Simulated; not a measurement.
# ScTiTe3: from a guess to a relaxed structure, part 3 of 3

Where does this trial cell of ScTiTe3 go when cell and atoms are let free?

DFT PBE, scalar-relativistic, plane waves, PAW. Earlier steps stand in the parts before.

### 4 Spin check on a coarse mesh

Contents of input.yaml:

```yaml
crystal:
  lattice:
    - [3.3395674522, 1.9281001675, 4.1031533092]
    - [-3.3395674522, 1.9281001675, 4.1031533092]
    - [0.0, -3.856200335, 4.1031533092]
  atoms:
    - { symbol: Sc, position: [0.0, 0.0, 0.0], spin: 1.0 }
    - { symbol: Ti, position: [0.5, 0.5, 0.5], spin: 1.0 }
    - { symbol: Te, position: [0.0, 0.0, 0.5] }
    - { symbol: Te, position: [0.5, 0.0, 0.0] }
    - { symbol: Te, position: [0.0, 0.5, 0.0] }
basis:
  ecutwfc: 420
kpoints:
  mp_grid: { grid: [3, 3, 3] }
hamiltonian:
  xc: pbe
scf:
  occupations: { method: gaussian, width: 0.1 }
  lower_state_search: "off"
output:
  forces: true
  stress: true
  eigenvalues: true
  populations: true
magnetization:
  spin_polarized: true
```

Command:

```bash
$ dft run input.yaml --threads 1 --pin off --max-ram 2560MiB --backend cpu --events-out ev --progress --plain --runs-dir out
```

Output, cut to the lines that bear on the results:

```text
[...]
SCF converged after 22 iterations
Magnetization: 2.4152 μB (36.7076 up, 34.2924 down)
Absolute magnetization: 2.6414 μB (∫|ρ↑−ρ↓|, with the PAW one-centre terms)
Spin contamination: 0.0915 ħ² per cell (⟨S²⟩ above its minimum at these occupations)
[...]
       -0.000000       0.258760      -0.000000
       -0.000000      -0.000000       0.987363
  P = ⅓ Tr σ = 0.5016 GPa (5.016 kbar)
--- Band table (eV; the first three rows and the last of 12) ---
[...]
--- Löwdin populations: 5 sites ---
  site symbol       q [e]    m [muB]
     0     Sc     10.5984    -0.0118
     1     Ti     11.3617     2.4887
     2     Te     16.2419    -0.0359
     3     Te     16.2419    -0.0359
     4     Te     16.2419    -0.0359
  spilling = 0.004426 (of n_electrons = 71.000000)
```

Run time: 11 s. Hardware: 1 thread of Arm Neoverse V2, shared host; peak memory 0.46 GiB.

Per atom:

| atom | moment in the atom's sphere (μB) | Löwdin electrons |
| --- | --- | --- |
| Sc1 | -0.01 | 10.60 |
| Ti2 | 2.09 | 11.36 |
| Te3 | -0.02 | 16.24 |
| Te4 | -0.02 | 16.24 |
| Te5 | -0.02 | 16.24 |

The Löwdin counts miss 0.31 of the 71 electrons, which the atomic orbitals do not span, so they are no charges.

The same cell is solved with trial moments on Sc and Ti. The largest site moment that stays is 2.09 μB and the cell's total 2.42 μB. The workflow keeps spin only above 0.25 μB on a site, so spin is kept from here on.

### 5 Final relaxation

The end of the coarse run is made exact in the group found at a tolerance of 0.06 Å and reduced to its primitive cell.

Contents of input.yaml:

```yaml
crystal:
  lattice:
    - [3.3395674522, 1.9281001675, 4.1031533092]
    - [-3.3395674522, 1.9281001675, 4.1031533092]
    - [0.0, -3.856200335, 4.1031533092]
  atoms:
    - { symbol: Sc, position: [0.0, 0.0, 0.0] }
    - { symbol: Ti, position: [0.5, 0.5, 0.5], spin: 2.3 }
    - { symbol: Te, position: [0.0, 0.0, 0.5] }
    - { symbol: Te, position: [0.5, 0.0, 0.0] }
    - { symbol: Te, position: [0.0, 0.5, 0.0] }
basis:
  ecutwfc: 420
kpoints:
  mp_grid: { grid: [6, 6, 6] }
hamiltonian:
  xc: pbe
scf:
  occupations: { method: gaussian, width: 0.1 }
output:
  forces: true
  stress: true
  eigenvalues: true
  populations: true
  write_density: true
  write_potential: true
  elf: true
  volumetric_format: npy
magnetization:
  spin_polarized: true
relax:
  adjacent_minimum: "off"
  f_tol: 0.01
  max_steps: 80
  cell: { stress_tol: 0.05 }
```

Command:

```bash
$ dft run input.yaml --threads 1 --pin off --max-ram 2560MiB --backend cpu --events-out ev --progress --plain --runs-dir out
```

Output:

```text
Warning: where an SCF of this run starts from atoms to list the orders of its open shells, Ti (site 1, from 0) starts with 2.00 μB on its 3d shell, in the place of the 2.30 μB that the deck gives it: its open shells can hold no more by Hund's first rule. To start from spheres of the given moment, type scf.initial_density.shell_occupations: []
Warning: RAYON_NUM_THREADS=1 ignored (pool sized by the plan → 1); use --threads N
[... 10 set-up lines as earlier in the session ...]
Crystal: 5 atoms, lattice volume = 158.522 Å³
Basis set: ecut = 420 eV, 3121 PW (Γ), exchange–correlation on 80×80×80 points (8 copies of the dense FFT grid, shifted against one another)
Bands: 44, of which v1, the nominal top of the filled ones, is band 36 counted from 1 (35 counted from 0)
[... 1 set-up line as earlier in the session ...]
Space group: R-3m (ITA 166), of the structure as read, at distance tolerance 5.4e-5 Å
Magnetic group: BNS 166.97 (UNI 1327), of the structure as read, at distance tolerance 5.4e-5 Å
k-points: 32 of 216
[... 7 set-up lines as earlier in the session ...]
Initial density: superposition of atomic densities (chi_scale 0.1, normalization cell, long waves kept (reshape's long-wave potential 0.00 eV rms))
Starting moments: Σ|m| = 2.3 μB on 1 of 5 sites
[... 2 set-up lines as earlier in the session ...]
SCF iter   1: F=—  HF=-25576.991221 eV  |F-HF|=—  |Δ(HF+E_count)|=         —  Δρ=4.15e-2 (↑4.15e-2 ↓2.88e-2)  dr2=2.21e1  dr2_m=1.42e-1  M=2.050 μB ∫|m|=2.094 μB  β_m=0.30  ethr=3.10e-3  ⟨swp⟩=6.5  Hψ=10856  notcnv=0
Mixer restart at iter 1: flushing history
preconditioner: auto → Kerker (q_TF=auto, 2.386 Å⁻¹)  [metal: Δε(μ)=0.003 eV  Ē_g=5.765 eV  σ=0.100 eV  W_gap=0.02  n_scr=32 (ndim 8)  ℏωp=14.7 eV  f_vac=0.007  D(μ)=10.26/eV (n_scr^D=100)]
spin=Collinear: Kerker preconditioning applied to the charge; magnetization (m = ρ↑ − ρ↓) channel mixes plain (no charge-response kernel on spin).
SCF iter   2: F=—  HF=-25575.287138 eV  |F-HF|=—  |Δ(HF+E_count)|=    1.70e0  Δρ=1.08e-2 (↑1.08e-2 ↓1.00e-2)  dr2=1.41e0  dr2_m=1.55e-2  M=2.050 μB ∫|m|=2.198 μB  β_m=0.31  ethr=3.10e-3  ⟨swp⟩=3.6  Hψ=5700  notcnv=0  defer=75
SCF iter   3: F=—  HF=-25575.187595 eV  |F-HF|=—  |Δ(HF+E_count)|=   9.95e-2  Δρ=9.90e-3 (↑9.90e-3 ↓7.73e-3)  dr2=8.07e-1  dr2_m=2.08e-2  M=2.119 μB ∫|m|=2.283 μB  β_m=0.56  ethr=1.99e-3  ⟨swp⟩=2.0  Hψ=3266  notcnv=0  defer=78
SCF iter   4: F=—  HF=-25575.269984 eV  |F-HF|=—  |Δ(HF+E_count)|=   8.24e-2  Δρ=7.39e-3 (↑7.39e-3 ↓2.78e-3)  dr2=1.21e-1  dr2_m=1.82e-2  M=2.342 μB ∫|m|=2.554 μB  β_m=0.80  ethr=1.14e-3  ⟨swp⟩=2.7  Hψ=4720  notcnv=0  defer=82
SCF iter   5: F=—  HF=-25575.326667 eV  |F-HF|=—  |Δ(HF+E_count)|=         —  Δρ=2.28e-3 (↑2.28e-3 ↓1.14e-3)  dr2=2.93e-2  dr2_m=1.13e-3  M=2.441 μB ∫|m|=2.674 μB  β_m=0.80  ethr=1.71e-4  ⟨swp⟩=2.8  Hψ=5891  notcnv=0  defer=102
Mixer restart at iter 5: flushing history
SCF iter   6: F=—  HF=-25575.328440 eV  |F-HF|=—  |Δ(HF+E_count)|=   1.77e-3  Δρ=2.38e-3 (↑2.38e-3 ↓1.05e-3)  dr2=2.15e-2  dr2_m=1.95e-3  M=2.389 μB ∫|m|=2.622 μB  β_m=0.71  ethr=4.13e-5  ⟨swp⟩=2.2  Hψ=4668  notcnv=0  defer=109
SCF iter   7: F=—  HF=-25575.331765 eV  |F-HF|=—  |Δ(HF+E_count)|=   3.32e-3  Δρ=9.48e-4 (↑9.48e-4 ↓5.30e-4)  dr2=5.40e-3  dr2_m=2.62e-4  M=2.403 μB ∫|m|=2.635 μB  β_m=0.59  ethr=3.03e-5  ⟨swp⟩=2.0  Hψ=4399  notcnv=0  defer=113
SCF iter   8: F=—  HF=-25575.334481 eV  |F-HF|=—  |Δ(HF+E_count)|=   2.72e-3  Δρ=5.51e-4 (↑5.51e-4 ↓2.49e-4)  dr2=1.36e-3  dr2_m=9.77e-5  M=2.407 μB ∫|m|=2.636 μB  β_m=0.80  ethr=7.60e-6  ⟨swp⟩=2.0  Hψ=4419  notcnv=0  defer=113
SCF iter   9: F=—  HF=-25575.335199 eV  |F-HF|=—  |Δ(HF+E_count)|=   7.18e-4  Δρ=4.64e-4 (↑4.64e-4 ↓1.77e-4)  dr2=6.18e-4  dr2_m=7.53e-5  M=2.414 μB ∫|m|=2.640 μB  β_m=0.90  ethr=1.92e-6  ⟨swp⟩=2.0  Hψ=4520  notcnv=0  defer=114
SCF iter  10: F=—  HF=-25575.335422 eV  |F-HF|=—  |Δ(HF+E_count)|=   2.23e-4  Δρ=3.35e-4 (↑3.35e-4 ↓5.41e-5)  dr2=3.02e-4  dr2_m=3.69e-5  M=2.417 μB ∫|m|=2.642 μB  β_m=0.95  ethr=8.71e-7  ⟨swp⟩=2.0  Hψ=3415  notcnv=0  defer=113
SCF iter  11: F=—  HF=-25575.335459 eV  |F-HF|=—  |Δ(HF+E_count)|=   3.70e-5  Δρ=1.39e-4 (↑1.39e-4 ↓2.40e-5)  dr2=3.89e-5  dr2_m=6.56e-6  M=2.413 μB ∫|m|=2.638 μB  β_m=0.97  ethr=4.25e-7  ⟨swp⟩=2.0  Hψ=5101  notcnv=0  defer=113
SCF iter  12: F=—  HF=-25575.335474 eV  |F-HF|=—  |Δ(HF+E_count)|=   1.47e-5  Δρ=4.66e-5 (↑4.66e-5 ↓1.08e-5)  dr2=2.16e-6  dr2_m=7.06e-7  M=2.414 μB ∫|m|=2.639 μB  β_m=0.99  ethr=5.48e-8  ⟨swp⟩=2.0  Hψ=5070  notcnv=0  defer=113
SCF iter  13: F=—  HF=-25575.335475 eV  |F-HF|=—  |Δ(HF+E_count)|=   1.62e-6  Δρ=1.68e-5 (↑1.68e-5 ↓6.03e-6)  dr2=8.72e-7  dr2_m=7.88e-8  M=2.414 μB ∫|m|=2.639 μB  β_m=0.99  ethr=3.04e-9  ⟨swp⟩=2.0  Hψ=5121  notcnv=0  defer=113
SCF iter  14: F=—  HF=-25575.335476 eV  |F-HF|=—  |Δ(HF+E_count)|=   3.61e-7  Δρ=7.13e-6 (↑7.13e-6 ↓2.89e-6)  dr2=1.68e-7  dr2_m=1.29e-8  M=2.414 μB ∫|m|=2.639 μB  β_m=1.00  ethr=1.23e-9  ⟨swp⟩=2.0  Hψ=4602  notcnv=0  defer=113
SCF iter  15: F=-25575.335476 eV  HF=-25575.335476 eV  |F-HF|=1.28e-8  |Δ(HF+E_count)|=   4.37e-8  Δρ=2.31e-6 (↑2.31e-6 ↓8.19e-7)  dr2=2.16e-8  dr2_m=1.61e-9  M=2.414 μB ∫|m|=2.639 μB  ethr=1.41e-10  ⟨swp⟩=13.0  Hψ=19032  notcnv=0
SCF 1 converged in 15 iterations: F = -25575.335476 eV  dr2 = 2.16e-8
relax step   1: F+E_penalty+E_count = -25575.33547576 eV  Δ(F+E_penalty+E_count) = +0.000e0 eV  max|allowed force component| = 1.757e-29 eV/Å  Δτ_max = 0.0000 Å  P = +1.083 GPa  Ω = 158.522 Å³  (15 SCF iters, dr2 threshold 1.00e-7 eV, accepted)
[... 22 lines left out ...]
relax step   2: F+E_penalty+E_count = -25575.35602982 eV  Δ(F+E_penalty+E_count) = -2.055e-2 eV  max|allowed force component| = 2.535e-29 eV/Å  Δτ_max = 0.0000 Å  P = -0.056 GPa  Ω = 163.200 Å³  energy of the carried Pulay correction = -6.855e-4 eV  (12 SCF iters, dr2 threshold 5.00e-7 eV, accepted)
[... 15 lines left out ...]
relax step   3: F+E_penalty+E_count = -25575.36234705 eV  Δ(F+E_penalty+E_count) = -6.317e-3 eV  max|allowed force component| = 5.512e-29 eV/Å  Δτ_max = 0.0000 Å  P = -0.101 GPa  Ω = 163.586 Å³  energy of the carried Pulay correction = -7.533e-4 eV  (9 SCF iters, dr2 threshold 5.00e-7 eV, accepted)
[... 15 lines left out ...]
relax step   4: F+E_penalty+E_count = -25575.36628158 eV  Δ(F+E_penalty+E_count) = -3.935e-3 eV  max|allowed force component| = 1.473e-29 eV/Å  Δτ_max = 0.0000 Å  P = -0.026 GPa  Ω = 163.542 Å³  energy of the carried Pulay correction = -7.659e-4 eV  (9 SCF iters, dr2 threshold 4.35e-7 eV, accepted)
[... 17 lines left out ...]
relax step   5: F+E_penalty+E_count = -25575.36697760 eV  Δ(F+E_penalty+E_count) = -6.960e-4 eV  max|allowed force component| = 8.980e-30 eV/Å  Δτ_max = 0.0000 Å  P = -0.029 GPa  Ω = 163.542 Å³  stress off target by 4.98e-2 GPa  SCF on the basis re-selected at this cell (its energy is not comparable with the rows above)  (12 SCF iters)
basis re-selected at this cell: Δ(F+E_penalty+E_count) = -6.960e-4 eV, ΔP = -0.003 GPa vs the last step (what re-selecting the basis moved, of the pressure what is left beyond the Pulay correction that the steps carried, after the strain that the cell walked since its last selection, with what the two solves' SCF thresholds leave and, on support functions, any second-order correction that the steps lacked; it is no measure of the basis error at this ecutwfc). This SCF's stress stands 4.98e-2 GPa from its target on what of the cell is left free (relax.cell.stress_tol is 5.00e-2 GPa) and its largest allowed force component is 8.98e-30 eV/Å (relax.f_tol is 1.00e-2 eV/Å): within both
SCF converged after 12 iterations
Magnetization: 2.3374 μB (36.6687 up, 34.3313 down)
Absolute magnetization: 2.6602 μB (∫|ρ↑−ρ↓|, with the PAW one-centre terms)
Spin contamination: 0.1383 ħ² per cell (⟨S²⟩ above its minimum at these occupations)
Per-site moments (μB) at R_I (Å): [(0.03841330582081605, 1.1626799387090332), (2.0746631315863238, 1.4153445688384156), (-0.035912393383085606, 1.1626799387090332), (-0.0359123933830858, 1.1626799387090332), (-0.03591239338308606, 1.1626799387090332)]
Free energy (F): -25575.366978 eV
Harris-Foulkes:  -25575.366978 eV  (|F-HF|=3.64e-12)
Internal energy: -25575.340246 eV  (E = F + TS)
E sigma→0 (E₀):  -25575.353612 eV
Entropy (-TS):   -0.026732 eV (-5.346 meV/atom)
Fermi energy:    8.267594 eV
--- Per-component energies (eV) ---
  E_band       = -1229.624851
  E_kinetic    = 1074.158627
  E_local      = -6462.193504  (includes V_loc(G=0)·N_el)
  E_nonlocal   = -832.311724
  E_hartree    = 3491.918173
  E_xc         = -572.643600
  E_vxc        = -560.722266  (∫ρ·V_xc dr)
  E_paw        = -15993.935798  (= ΣΔE_a)
  E_vpaw       = -1432.391952  (= ΣTr[D̂ρ^β])
  E_aug_tail   = -0.000382  (compensation charges beyond the density's cutoff)
  E_ewald      = -6280.332038
  E_smearing   = -0.026732  (= −TS)
  E_closure    = 0.000000  (closes the sum)
  Σ components = -25575.366978   (vs F -25575.366978, Δ=0.00e0)
--- Forces (eV/Å), atoms counted from 1 ---
  atom   1  Sc    -0.00000000     0.00000000     0.00000000
  atom   2  Ti     0.00000000     0.00000000     0.00000000
  atom   3  Te     0.00000000    -0.00000000     0.00000000
  atom   4  Te     0.00000000     0.00000000     0.00000000
  atom   5  Te     0.00000000    -0.00000000     0.00000000
  max |Σ_I F_I| component: 1.29e-29 eV/Å
--- Stress (GPa, compression-positive) ---
       -0.018402      -0.000000      -0.000000
       -0.000000      -0.018402       0.000000
       -0.000000       0.000000      -0.049847
  P = ⅓ Tr σ = -0.0289 GPa (-0.289 kbar)
--- Band table (eV; the first three rows and the last of 64) ---
  k-point 0 ↑: bands = ["-49.6952", "-41.9428", "-28.8111", "-28.8049", "-28.8049", "-28.7898", "-28.7898", "-28.7761", "-28.7622", "-28.7552", "-28.7552", "-28.7151", "-28.7151", "-28.7125", "-28.7105", "-28.7027", "-28.7027", "-26.0122", "-26.0122", "-25.9941", "-20.6258", "-20.6258", "-20.5900", "-4.3430", "-2.3728", "-2.3728", "3.0271", "4.1152", "4.1152", "6.0680", "6.1573", "6.1573", "7.1718", "7.5149", "7.5149", "8.1610", "8.1610", "8.3603", "8.5940", "9.1078", "9.1078", "9.1747", "9.1747", "9.3104"]
[... 3 lines left out ...]
--- Relaxed structure (4 steps of the walk, 4 accepted, 1 SCFs on fresh bases) ---
  F+E_penalty+E_count = -25575.36697760 eV   max|allowed force component| = 8.980e-30 eV/Å   (the final SCF, on the basis selected at the relaxed cell)
  cell:  # Å, volume = 163.5423 Å³
    - [3.4311383486991898, 1.9809686492483254, 4.010172479067344]
    - [-3.4311383486991898, 1.9809686492483254, 4.010172479067344]
    - [7.226656580349519e-19, -3.9619372984966508, 4.010172479067344]
  atoms:
    - { symbol: Sc, position: [-4.316309617836976e-35, 7.298190364313667e-36, -7.943708666202978e-36] }
    - { symbol: Ti, position: [0.5, 0.5, 0.5] }
    - { symbol: Te, position: [0.0, 0.0, 0.5] }
    - { symbol: Te, position: [0.5, 2.7755575615628914e-17, 0.0] }
    - { symbol: Te, position: [2.7755575615628914e-17, 0.5, 0.0] }
--- Löwdin populations: 5 sites ---
  site symbol       q [e]    m [muB]
     0     Sc     10.5390     0.0708
     1     Ti     11.2879     2.4271
     2     Te     16.3031    -0.0678
     3     Te     16.3031    -0.0678
     4     Te     16.3031    -0.0678
  spilling = 0.003713 (of n_electrons = 71.000000)
```

Run time: 2.7 min. Hardware: 1 thread of Arm Neoverse V2, shared host; peak memory 0.69 GiB.

The steps of the relaxation:

| step | E - E(step 1) (eV/cell) | largest force component (eV/Å) | pressure (GPa) | volume (Å³) |
| --- | --- | --- | --- | --- |
| 1 | 0.0000 | 0.0000 | 1.08 | 158.52 |
| 2 | -0.0206 | 0.0000 | -0.06 | 163.20 |
| 3 | -0.0269 | 0.0000 | -0.10 | 163.59 |
| 4 | -0.0308 | 0.0000 | -0.03 | 163.54 |
| 5 | -0.0315 | 0.0000 | -0.03 | 163.54 |

Step 1 is the start. Step 5 repeats the geometry before it on a plane-wave basis chosen anew for that cell, so its energy need not be comparable with the rows above.

Lengths and angles in the start's conventional setting:

|  | before | after | change |
| --- | --- | --- | --- |
| a (Å) | 6.679 | 6.862 | +2.7 % |
| b (Å) | 6.679 | 6.862 | +2.7 % |
| c (Å) | 12.309 | 12.031 | -2.3 % |
| volume (Å³/atom) | 31.70 | 32.71 | +3.2 % |
| shortest distance (Å) | 2.815 | 2.819 | +0.1 % |
| space group (0.01 Å) | R-3m | R-3m | same |

The run keeps the 12 symmetry operations of the start, so it could not have lowered the symmetry.

By site:

| atom | moment in the atom's sphere (μB) | Löwdin electrons |
| --- | --- | --- |
| Sc1 | 0.04 | 10.54 |
| Ti2 | 2.07 | 11.29 |
| Te3 | -0.04 | 16.30 |
| Te4 | -0.04 | 16.30 |
| Te5 | -0.04 | 16.30 |

The Löwdin counts miss 0.26 of the 71 electrons, which the atomic orbitals do not span, so they are no charges.

Axes a, b and c in the maps are those of this run's conventional cell (a, b, c = 6.862, 6.862, 12.031 Å).

Density in a lattice plane of the grid's cell (edges 6.86 and 12.03 Å, at 0.000 of the third edge), which holds Sc and Ti and Te.

Ten even steps from ' ' (0.01 e/Å³) to '@' (16.94 e/Å³):
```
..                          
                            
                            
                            
                            
                            
                            
                            
..            ::            
**--        ==@@==        --
..            ::            
                            
                            
                            
                            
                            
                            
                            
..                          
==::                      ::
```
Columns run along the first of these edges and rows up along the second, over one cell in 14 and 20 even steps from the bottom left corner. Atoms in the plane (fractional): Sc at (0.00, 0.00), Ti at (1.00, 0.50), Te at (0.50, 0.50).

ELF in the same plane.

Values, 12 rows by 6 columns:
```
0.17 0.48 0.63 0.11 0.63 0.48
0.18 0.54 0.61 0.20 0.61 0.54
0.08 0.54 0.63 0.15 0.63 0.54
0.02 0.07 0.09 0.25 0.09 0.07
0.05 0.18 0.63 0.59 0.63 0.18
0.00 0.05 0.61 0.30 0.61 0.05
0.05 0.18 0.63 0.59 0.63 0.18
0.02 0.07 0.09 0.25 0.09 0.07
0.08 0.54 0.63 0.15 0.63 0.54
0.18 0.54 0.61 0.20 0.61 0.54
0.17 0.48 0.63 0.11 0.63 0.48
0.03 0.06 0.08 0.02 0.08 0.06
```
Columns run along the first of these edges and rows up along the second, over one cell in 6 and 12 even steps from the bottom left corner. Atoms in the plane (fractional): Sc at (0.00, 0.00), Ti at (1.00, 0.50), Te at (0.50, 0.50).

Both are smooth fields of the valence electrons: close to the nuclei they are not physical.

Spin density (up less down) in a lattice plane of the grid's cell (edges 6.86 and 12.03 Å, at 0.000 of the third edge), which holds Sc and Ti and Te.

Ten even steps from '0' (-0.01 e/Å³) to '9' (1.55 e/Å³):
```
00000000000000
00000000000000
00000000000000
00000000000000
00000000000000
00000000000000
00000000000000
00000000000000
12000000000002
93000000000003
12000000000002
00000000000000
00000000000000
00000000000000
00000000000000
00000000000000
00000000000000
00000000000000
00000000000000
00000000000000
```
Columns run along the first of these edges and rows up along the second, over one cell in 14 and 20 even steps from the bottom left corner. Atoms in the plane (fractional): Sc at (0.00, 0.00), Ti at (1.00, 0.50), Te at (0.50, 0.50).

Outside the cores ELF peaks at 0.77 beside Te, off the lines to its neighbours, 1.4 Å from Te.

### 6 Results

What follows sums up all 3 parts. Changes of volume or cell count from the first structure of part 1.

| quantity | value |
| --- | --- |
| symmetry at the end (tolerance 0.05 Å) | space group R-3m (No. 166) |
| conventional cell | a = 6.862 Å, b = 6.862 Å, c = 12.031 Å, α = 90.00°, β = 90.00°, γ = 120.00° |
| volume | 32.71 Å³/atom |
| energy over the elements | 0.00 eV/atom |
| gap on the mesh | none (metal) |
| total moment | 2.34 μB/cell |

The space group R-3m (No. 166) is kept, and the volume per atom grows by 15.9 % from the first guess. The formation energy of this structure is too near zero to say whether it is bound against the elements. No finished test with a distortion of lower symmetry is shown, so the end may be a saddle point. The runs treat Te without spin-orbit coupling. Other magnetic orders were not searched.
